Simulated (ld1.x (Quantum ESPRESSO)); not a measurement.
**A TM potential for Kr, from input to tests**

Aim: build the potential from the settings below, then test how well it stands in for the atom: other configurations, scattering, ghost states and the plane-wave cutoff that it needs.

Method: ld1.x (Quantum ESPRESSO) 7.5, LDA (PZ), non-relativistic.

## 1. Starting point

The settings as typed:

```
element                 : krypton (Kr, Z = 36)
type                    : norm-conserving Troullier–Martins (Kleinman–Bylander form)
frozen core             : [Ar]
valence charge          : 18
reference configuration : 3d10 4s2 4p4 (charge +2)
partial waves           : 4s (bound): rc 1.10 bohr; 4p (bound): rc 1.05 bohr; 3d (bound): rc 0.90 bohr
local potential         : all-electron potential smoothed inside 0.75 bohr (lloc = -1)
core correction         : Bessel-smoothed model core inside 0.85 bohr
```

The outer shells as boxes (Hund's rule for the drawing; the calculation is spin-unpolarised):

```
[Ar] core
3d [↑↓][↑↓][↑↓][↑↓][↑↓]
4s [↑↓]
4p [↑↓][↑ ][↑ ]
```

The nodes and maxima of the atom's own shells, from an earlier all-electron run, set the scale for the radii.

All-electron outer shells of the reference configuration (LDA (PZ), non-relativistic, ld1.x):

| shell | level (eV) | outermost node (bohr) | outermost maximum (bohr) |
| --- | --- | --- | --- |
| 3p | -218.21 | 0.20 | 0.47 |
| 3d | -108.99 | – | 0.41 |
| 4s | -45.20 | 0.66 | 1.34 |
| 4p | -31.11 | 0.67 | 1.48 |
| 4f | -3.93 | – | 5.85 |

## 2. The generation run

Contents of Kr.in:

```
 &input
   title='Kr', zed=36., rel=0, dft='PZ', iswitch=3,
   config='[Ar] 3d10 4s2 4p4',
   nld=3, rlderiv=1.20, eminld=-10.0, emaxld=5.0, deld=0.04
 /
 &inputp
   pseudotype=2, tm=.true., lloc=-1, rcloc=0.75,
   nlcc=.true., new_core_ps=.true., rcore=0.85,
   file_pseudopw='Kr.UPF', file_wfcaegen='ae.wfc', file_wfcncgen='nc.wfc', file_beta='beta', file_chi='chi'
 /
3
4S  1  0   2.00   0.00  1.10  1.10  0.0
4P  2  1   4.00   0.00  1.05  1.05  0.0
3D  3  2  10.00   0.00  0.90  0.90  0.0
 &test
   configts(1)='3d10 4s2 4p4'
 /
```

Command:

```sh
$ ld1.x < Kr.in > Kr.out
```

Output in Kr.out (without the banner and most projector matrices):

```text
     Program LD1 v.7.5
     --------------------------- All-electron run ----------------------------

     Kr

     atomic number is 36.00
     dft =PZ   lsd =0 sic =0 latt =0  beta=0.20 tr2=1.0E-14
     Exchange-correlation= PZ
                           (   1   1   0   0   0   0   0)
     mesh =1217 r(mesh) = 101.13751 a.u. xmin = -7.00 dx = 0.01250
     1 Ry =  13.60569312 eV

     n l     nl                  e(Ry)          e(Ha)          e(eV)
     1 0     1S 1( 2.00)     -1021.8713      -510.9356    -13903.2673
     2 0     2S 1( 2.00)      -134.4548       -67.2274     -1829.3506
     2 1     2P 1( 6.00)      -121.9208       -60.9604     -1658.8176
     3 0     3S 1( 2.00)       -20.4955       -10.2477      -278.8552
     3 1     3P 1( 6.00)       -16.0380        -8.0190      -218.2081
     3 2     3D 1(10.00)        -8.0103        -4.0051      -108.9854
     4 0     4S 1( 2.00)        -3.3218        -1.6609       -45.1960
     4 1     4P 1( 4.00)        -2.2867        -1.1433       -31.1118

     final scf error:  5.3E-15 reached in  24 iterations

     Etot =   -5497.339162 Ry,   -2748.669581 Ha,  -74795.109631 eV

     Ekin =    5492.833813 Ry,    2746.416907 Ha,   74733.811236 eV
     Encl =  -13087.371327 Ry,   -6543.685663 Ha, -178062.758061 eV
     Eh   =    2279.223150 Ry,    1139.611575 Ha,   31010.410733 eV
     Exc  =    -182.024798 Ry,     -91.012399 Ha,   -2476.573539 eV

     normalization and overlap integrals

     s(1S/1S) =  1.000000  <r> =   0.0425  <r2> =    0.0024  r(max) =   0.0281
     s(2S/2S) =  1.000000  <r> =   0.1881  <r2> =    0.0416  r(max) =   0.1579
     s(2P/2P) =  1.000000  <r> =   0.1620  <r2> =    0.0320  r(max) =   0.1245
     s(3S/3S) =  1.000000  <r> =   0.5425  <r2> =    0.3381  r(max) =   0.4802
     s(3P/3P) =  1.000000  <r> =   0.5458  <r2> =    0.3485  r(max) =   0.4684
     s(3D/3D) =  1.000000  <r> =   0.5530  <r2> =    0.3762  r(max) =   0.4082
     s(4S/4S) =  1.000000  <r> =   1.5249  <r2> =    2.6410  r(max) =   1.3384
     s(4P/4P) =  1.000000  <r> =   1.7423  <r2> =    3.4806  r(max) =   1.4792

     ------------------------ End of All-electron run ------------------------

     --------------------- Generating NC pseudopotential ---------------------

      Generating local potential from pseudized AE potential:
      Matching radius rcloc =   0.7500

      Local pseudo, rcloc= 0.753 Estimated cut-off energy=    42.23 Ry

      Computing core charge for nlcc:

       r > 0.85 : true rho core
      Core charge pseudized with two Bessel functions
      Integrated core pseudo-charge :   8.82

      Wfc   4S  rcut= 1.096  Using Troullier-Martins method

      Wfc   4P  rcut= 1.042  Using Troullier-Martins method

      Wfc   3D  rcut= 0.897  Using Troullier-Martins method

     ------------------- End of pseudopotential generation -------------------

     [... the all-electron block is printed once more ...]


     Computing logarithmic derivative in   1.20352
     Computing logarithmic derivative in   1.20352
     Computing the partial wave expansion
     R is outside the sphere for l=    0 j= 0.00
     R is outside the sphere for l=    1 j= 0.00
     R is outside the sphere for l=    2 j= 0.00

     ---------------------- Testing the pseudopotential ----------------------

     Kr

     atomic number is 36.00   valence charge is 18.00
     dft =PZ   lsd =0 sic =0 latt =0  beta=0.20 tr2=1.0E-14
     mesh =1217 r(mesh) = 101.13751 xmin = -7.00 dx = 0.01250

     n l     nl             e AE (Ry)        e PS (Ry)    De AE-PS (Ry)
     3 2     3D   1(10.00)       -8.01028       -8.01028       -0.00000
     1 0     4S   1( 2.00)       -3.32185       -3.32185       -0.00000
     2 1     4P   1( 4.00)       -2.28667       -2.28667       -0.00000

     eps = 2.6E-15  iter =  9

     Etot =   -5497.339162 Ry,   -2748.669581 Ha,  -74795.109631 eV
     Etotps =  -373.815177 Ry,    -186.907588 Ha,   -5086.014577 eV

     Ekin =     398.171324 Ry,     199.085662 Ha,    5417.396849 eV
     Encl =    -842.982482 Ry,    -421.491241 Ha,  -11469.360959 eV
     Ehrt =     260.650240 Ry,     130.325120 Ha,    3546.327177 eV
     Ecxc =     -66.594418 Ry,     -33.297209 Ha,    -906.063216 eV
     (Ecc =     -23.069404 Ry,     -11.534702 Ha,    -313.875234 eV)
     Epseu=    -123.059841 Ry,     -61.529920 Ha,   -1674.314429 eV

     ---------------------- End of pseudopotential test ----------------------
```

Run time: 2.4 s. Hardware: 1 thread, shared host. This counts the later configuration tests of the new file too.

All-electron and pseudo partial waves u(r) = r·R(r), from the program's wave files:

```csv
r (bohr),4s AE,4s PS,3d AE,3d PS
0.055,-0.0006,0.0455,0.0720,0.0137
0.110,0.2813,0.0895,0.3266,0.1022
0.165,0.2333,0.1306,0.6512,0.3049
0.220,0.0088,0.1676,0.9426,0.6065
0.275,-0.2276,0.1997,1.1556,0.9429
0.330,-0.3942,0.2266,1.2835,1.2330
0.385,-0.4690,0.2488,1.3377,1.4166
0.440,-0.4609,0.2676,1.3356,1.4772
0.495,-0.3895,0.2849,1.2940,1.4365
0.550,-0.2759,0.3032,1.2268,1.3350
0.605,-0.1382,0.3252,1.1447,1.2100
0.660,0.0096,0.3537,1.0551,1.0861
0.715,0.1570,0.3913,0.9633,0.9740
0.770,0.2971,0.4400,0.8729,0.8751
0.825,0.4254,0.5004,0.7861,0.7863
0.880,0.5391,0.5708,0.7044,0.7044
0.935,0.6372,0.6466,0.6286,0.6286
0.990,0.7194,0.7209,0.5590,0.5590
1.045,0.7861,0.7862,0.4956,0.4956
1.100,0.8383,0.8383,0.4383,0.4383
1.155,0.8771,0.8771,0.3868,0.3868
1.210,0.9039,0.9039,0.3406,0.3406
1.265,0.9198,0.9198,0.2996,0.2996
1.320,0.9264,0.9264,0.2630,0.2630
1.375,0.9247,0.9247,0.2306,0.2306
1.430,0.9160,0.9160,0.2020,0.2020
```

(Continued in part 2 of 2.)
